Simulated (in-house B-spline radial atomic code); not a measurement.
**Ts⁹¹⁺: excited configurations**

Wanted: excitation energies of Ts⁹¹⁺ as differences of total energies (ΔSCF).

Method: Dirac-Hartree-Fock, average of configuration, Fermi nucleus, basis-set limit. Code: in-house B-spline radial atomic code version 1.

**1. Starting point**

```
element       : tennessine (Z = 117)
charge        : +91
electrons     : 26
configuration : [Ar] 3d8
Hamiltonian   : Dirac-Coulomb
nucleus       : Fermi, rms radius 6.129 fm
```

Outer shells as boxes (Hund's rule):

[Ar] 3d8
```
[Ar] core
3d [↑↓][↑↓][↑↓][↑ ][↑ ]
```

The boxes draw the filling by Hund's rule, which heavy ions in jj coupling don't follow; these runs average over all states of the configuration.

The configuration is taken from the isoelectronic series, and need not be the lowest at this charge.

Settings, as recorded:

```ini
Z = 117
electrons = 26.0
configuration = [Ar] 3d8
hamiltonian = dirac
method = hf
spin_polarised = False
nucleus = fermi
rms_radius = 6.128898200322215
mass_number = 294
atomic_mass = 294.21084
speed_of_light = 137.035999084
```

The reference is known from an earlier run: -43516.166233 hartree in all. Up to eight levels, counted from the top:

```csv
orbital,occupation,energy (eV),<r> (bohr)
2s1/2,2,-53139.3,0.03667
2p1/2,2,-52171.2,0.02796
2p3/2,4,-38025.2,0.04213
3s1/2,2,-19579.9,0.09623
3p1/2,2,-19115.5,0.08824
3p3/2,4,-15449.2,0.1113
3d3/2,3.2,-14772.2,0.09433
3d5/2,4.8,-14167.9,0.1004
```

**2. Run with [Ar] 3d7 7d1**

Settings: those of step 1 with these lines changed.

```diff
@@ -2,3 +2,3 @@
 electrons = 26.0
-configuration = [Ar] 3d8
+configuration = [Ar] 3d7 7d1
 hamiltonian = dirac
```

The program writes no log. Results of the run, from its result record (rounded, main fields):

```text
{
  "status": "converged",
  "iterations": 7,
  "energy [hartree]": {"total": -43077.7535155, "kinetic": 69052.2199574, "nuclear": -116214.787759, "coulomb": 4497.44705061, "exact_exchange": -412.632764054},
  "breit [hartree]": {"gaunt": 91.90104, "retardation": -8.364463, "frequency_dependence": -2.913651},
  "qed [hartree]": {"uehling": -42.94716, "wichmann_kroll": 2.767099},
  "recoil [hartree]": 0.04057215,
  "orbitals [hartree, bohr; first row names the columns]": [
    ["name", "occ", "eps", "<r>"],
    ["1s1/2", 2.0, -8289.1645, 0.0089842],
    ["2s1/2", 2.0, -1961.8931, 0.036661],
    ["2p1/2", 2.0, -1926.4354, 0.027949],
    ["2p3/2", 4.0, -1406.2592, 0.042098],
    ["3s1/2", 2.0, -726.26688, 0.095997],
    ["3p1/2", 2.0, -709.40923, 0.088006],
    ["3p3/2", 4.0, -573.83929, 0.11091],
    ["3d3/2", 2.8, -549.90985, 0.093918],
    ["3d5/2", 4.2, -527.49012, 0.099988],
    ["7d3/2", 0.4, -91.914016, 0.71671],
    ["7d5/2", 0.6, -90.392617, 0.72949]
  ],
  "sum_r [bohr^k]": {"-1": 994.6942, "1": 2.534531, "2": 0.7797961},
  "energy_minus_base [hartree]": 438.412717
}
```

Wall time 0.43 s (1 thread, shared host).

energy_minus_base is the energy less that of the reference run.

**3. Run with [Ne] 3s2 3p5 3d8 5f1**

Settings: those of step 2 with these lines changed.

```diff
@@ -2,3 +2,3 @@
 electrons = 26.0
-configuration = [Ar] 3d7 7d1
+configuration = [Ne] 3s2 3p5 3d8 5f1
 hamiltonian = dirac
```

Results of the run:

```text
{
  "status": "converged",
  "iterations": 7,
  "energy [hartree]": {"total": -43078.0485715, "kinetic": 68843.8430451, "nuclear": -116053.183246, "coulomb": 4540.32590996, "exact_exchange": -409.03428056},
  "breit [hartree]": {"gaunt": 91.02511, "retardation": -8.272799, "frequency_dependence": -2.835692},
  "qed [hartree]": {"uehling": -42.84395, "wichmann_kroll": 2.758756},
  "recoil [hartree]": 0.04096729,
  "orbitals [hartree, bohr; first row names the columns]": [
    ["name", "occ", "eps", "<r>"],
    ["1s1/2", 2.0, -8289.4361, 0.008983],
    ["2s1/2", 2.0, -1960.132, 0.036651],
    ["2p1/2", 2.0, -1924.9378, 0.027956],
    ["2p3/2", 4.0, -1404.2742, 0.042126],
    ["3s1/2", 2.0, -723.75679, 0.096022],
    ["3p1/2", 1.6667, -707.43938, 0.088009],
    ["3p3/2", 3.3333, -572.08418, 0.11091],
    ["3d3/2", 3.2, -547.50216, 0.093985],
    ["3d5/2", 4.8, -525.14437, 0.10006],
    ["5f5/2", 0.42857, -175.34235, 0.32615],
    ["5f7/2", 0.57143, -173.73163, 0.3303]
  ],
  "sum_r [bohr^k]": {"-1": 993.3104, "1": 2.13364, "2": 0.3104066},
  "energy_minus_base [hartree]": 438.117661
}
```

Run time: 0.53 s. Hardware: 1 thread, shared host.

**4. [Ne] 3s2 3p5 3d8 5d1**

Settings: those of step 3 with these lines changed.

```diff
@@ -2,3 +2,3 @@
 electrons = 26.0
-configuration = [Ne] 3s2 3p5 3d8 5f1
+configuration = [Ne] 3s2 3p5 3d8 5d1
 hamiltonian = dirac
```

Results of the run:

```text
{
  "status": "converged",
  "iterations": 7,
  "energy [hartree]": {"total": -43085.2174395, "kinetic": 68856.2102571, "nuclear": -116071.533184, "coulomb": 4539.09188752, "exact_exchange": -408.98640045},
  "breit [hartree]": {"gaunt": 91.11807, "retardation": -8.288814, "frequency_dependence": -2.837604},
  "qed [hartree]": {"uehling": -42.84267, "wichmann_kroll": 2.758678},
  "recoil [hartree]": 0.04091796,
  "orbitals [hartree, bohr; first row names the columns]": [
    ["name", "occ", "eps", "<r>"],
    ["1s1/2", 2.0, -8289.2717, 0.008983],
    ["2s1/2", 2.0, -1960.0671, 0.036653],
    ["2p1/2", 2.0, -1924.8376, 0.027958],
    ["2p3/2", 4.0, -1404.2423, 0.04213],
    ["3s1/2", 2.0, -723.89098, 0.096028],
    ["3p1/2", 1.6667, -707.55643, 0.088017],
    ["3p3/2", 3.3333, -572.22448, 0.11092],
    ["3d3/2", 3.2, -547.62551, 0.093991],
    ["3d5/2", 4.8, -525.27907, 0.10006],
    ["5d3/2", 0.4, -184.16222, 0.34094],
    ["5d5/2", 0.6, -179.87748, 0.35013]
  ],
  "sum_r [bohr^k]": {"-1": 993.4672, "1": 2.151694, "2": 0.3241422},
  "energy_minus_base [hartree]": 430.948793
}
```

Run time: 0.44 s. Hardware: 1 thread, shared host.

**5. Run with [Ne] 3s2 3p5 3d8 6d1**

Settings: those of step 4 with these lines changed.

```diff
@@ -2,3 +2,3 @@
 electrons = 26.0
-configuration = [Ne] 3s2 3p5 3d8 5d1
+configuration = [Ne] 3s2 3p5 3d8 6d1
 hamiltonian = dirac
```

Results of the run:

```text
{
  "status": "converged",
  "iterations": 7,
  "energy [hartree]": {"total": -43028.4301743, "kinetic": 68796.3853001, "nuclear": -115927.223786, "coulomb": 4511.0838578, "exact_exchange": -408.675546599},
  "breit [hartree]": {"gaunt": 91.05026, "retardation": -8.275249, "frequency_dependence": -2.837176},
  "qed [hartree]": {"uehling": -42.8438, "wichmann_kroll": 2.758748},
  "recoil [hartree]": 0.04088538,
  "orbitals [hartree, bohr; first row names the columns]": [
    ["name", "occ", "eps", "<r>"],
    ["1s1/2", 2.0, -8290.5129, 0.008983],
    ["2s1/2", 2.0, -1961.2715, 0.036652],
    ["2p1/2", 2.0, -1926.056, 0.027957],
    ["2p3/2", 4.0, -1405.4307, 0.042128],
    ["3s1/2", 2.0, -724.94206, 0.096014],
    ["3p1/2", 1.6667, -708.62592, 0.088003],
    ["3p3/2", 3.3333, -573.23927, 0.11089],
    ["3d3/2", 3.2, -548.67801, 0.09397],
    ["3d5/2", 4.8, -526.31689, 0.10004],
    ["6d3/2", 0.4, -126.26931, 0.51256],
    ["6d5/2", 0.6, -123.8249, 0.52354]
  ],
  "sum_r [bohr^k]": {"-1": 992.2338, "1": 2.324046, "2": 0.4922532},
  "energy_minus_base [hartree]": 487.736058
}
```

Wall time 0.53 s (1 thread, shared host).

Radial density 4πr²n(r) and radial functions P(r) = rR(r):

```csv
r (bohr),4πr²n,3p3/2,3d5/2,6d5/2
0.00101,98.57,0.0305,0.0002,0.0001
0.00150,135.8,0.0605,0.0006,0.0003
0.00223,175.9,0.1185,0.0017,0.0008
0.00330,208.9,0.2257,0.0052,0.0023
0.00490,221.7,0.4184,0.0152,0.0067
0.00728,206.0,0.7392,0.0434,0.0192
0.0108,178.7,1.2079,0.1184,0.0521
0.0160,180.9,1.7468,0.3029,0.1314
0.0238,217.0,2.0525,0.7147,0.3012
0.0353,210.5,1.5269,1.4702,0.5797
0.0524,162.1,-0.2679,2.5052,0.8323
0.0778,172.7,-2.5454,3.2428,0.5981
0.115,130.4,-3.2148,2.8276,-0.4359
0.171,29.32,-1.7363,1.3727,-0.9304
0.254,1.734,-0.3435,0.2802,0.7856
0.378,0.1589,-0.0164,0.0154,0.4503
0.560,3.225,-0.0001,0.0001,-1.7868
0.832,0.3204,0.0000,0.0000,-0.5888
1.23,0.0002408,0.0000,0.0000,-0.0167
1.83,4.549e-10,0.0000,0.0000,0.0000
```

Clear maxima of the radial density (full grid of the record): 0.0049, 0.029, 0.078, 0.56 bohr.

X-ray form factor of the spherical density:

```csv
sinθ/λ (1/Å),f (electrons)
0,26.000
0.1,25.964
0.2,25.858
0.3,25.690
0.4,25.469
0.6,24.921
0.8,24.313
1,23.706
1.4,22.507
1.8,21.127
2.5,18.177
4,12.241
6,7.517
```

**6. Configuration [Ne] 3s2 3p5 3d8 5p1**

Settings: those of step 5 with these lines changed.

```diff
@@ -2,3 +2,3 @@
 electrons = 26.0
-configuration = [Ne] 3s2 3p5 3d8 6d1
+configuration = [Ne] 3s2 3p5 3d8 5p1
 hamiltonian = dirac
```

Results of the run:

```text
{
  "status": "converged",
  "iterations": 7,
  "energy [hartree]": {"total": -43100.811773, "kinetic": 68907.6610183, "nuclear": -116140.411875, "coulomb": 4541.07618751, "exact_exchange": -409.137103366},
  "breit [hartree]": {"gaunt": 91.26615, "retardation": -8.30431, "frequency_dependence": -2.852373},
  "qed [hartree]": {"uehling": -42.86101, "wichmann_kroll": 2.760151},
  "recoil [hartree]": 0.04087967,
  "orbitals [hartree, bohr; first row names the columns]": [
    ["name", "occ", "eps", "<r>"],
    ["1s1/2", 2.0, -8288.8782, 0.0089832],
    ["2s1/2", 2.0, -1959.9781, 0.036655],
    ["2p1/2", 2.0, -1924.707, 0.027959],
    ["2p3/2", 4.0, -1404.1861, 0.042131],
    ["3s1/2", 2.0, -723.86858, 0.096025],
    ["3p1/2", 1.6667, -707.54374, 0.088011],
    ["3p3/2", 3.3333, -572.20453, 0.11091],
    ["3d3/2", 3.2, -547.5949, 0.093994],
    ["3d5/2", 4.8, -525.24736, 0.10006],
    ["5p1/2", 0.33333, -213.01842, 0.31222],
    ["5p3/2", 0.66667, -189.26914, 0.35303]
  ],
  "sum_r [bohr^k]": {"-1": 994.0564, "1": 2.144631, "2": 0.3180846},
  "energy_minus_base [hartree]": 415.35446
}
```

Run time: 0.44 s. Hardware: 1 thread, shared host.

**7. All configurations in order**

| net move | configuration | energy above the reference (eV) | largest <r> (bohr) |
| --- | --- | --- | --- |
| 3p → 5p | [Ne] 3s2 3p5 3d8 5p1 | 11302.4 | 0.353 |
| 3p → 5d | [Ne] 3s2 3p5 3d8 5d1 | 11726.7 | 0.350 |
| 3p → 5f | [Ne] 3s2 3p5 3d8 5f1 | 11921.8 | 0.330 |
| 3d → 7d | [Ar] 3d7 7d1 | 11929.8 | 0.729 |
| 3p → 6d | [Ne] 3s2 3p5 3d8 6d1 | 13272.0 | 0.524 |

Quantum defects of the promoted electron, δ = n − ζ/√(−2ε) with ζ = 92 and ε its orbital energy in hartree:

| promotion | δ |
| --- | --- |
| 3p → 5p | 0.367 |
| 3p → 5d | 0.172 |
| 3p → 5f | 0.074 |
| 3d → 7d | 0.181 |
| 3p → 6d | 0.177 |

**Reading.** The energies run from 11302.4 eV (3p → 5p) to 13272.0 eV (3p → 6d). Of those tabulated, the defect is largest for 5p (0.37) and least for 5f (0.07); at this charge much of the defect is relativistic. Two partly filled shells share a symmetry and can mix in the average, which may lower the energy, for: 3p → 5p; 3p → 5d; 3d → 7d; 3p → 6d. These are averages over configurations, without correlation, not spectroscopic levels.
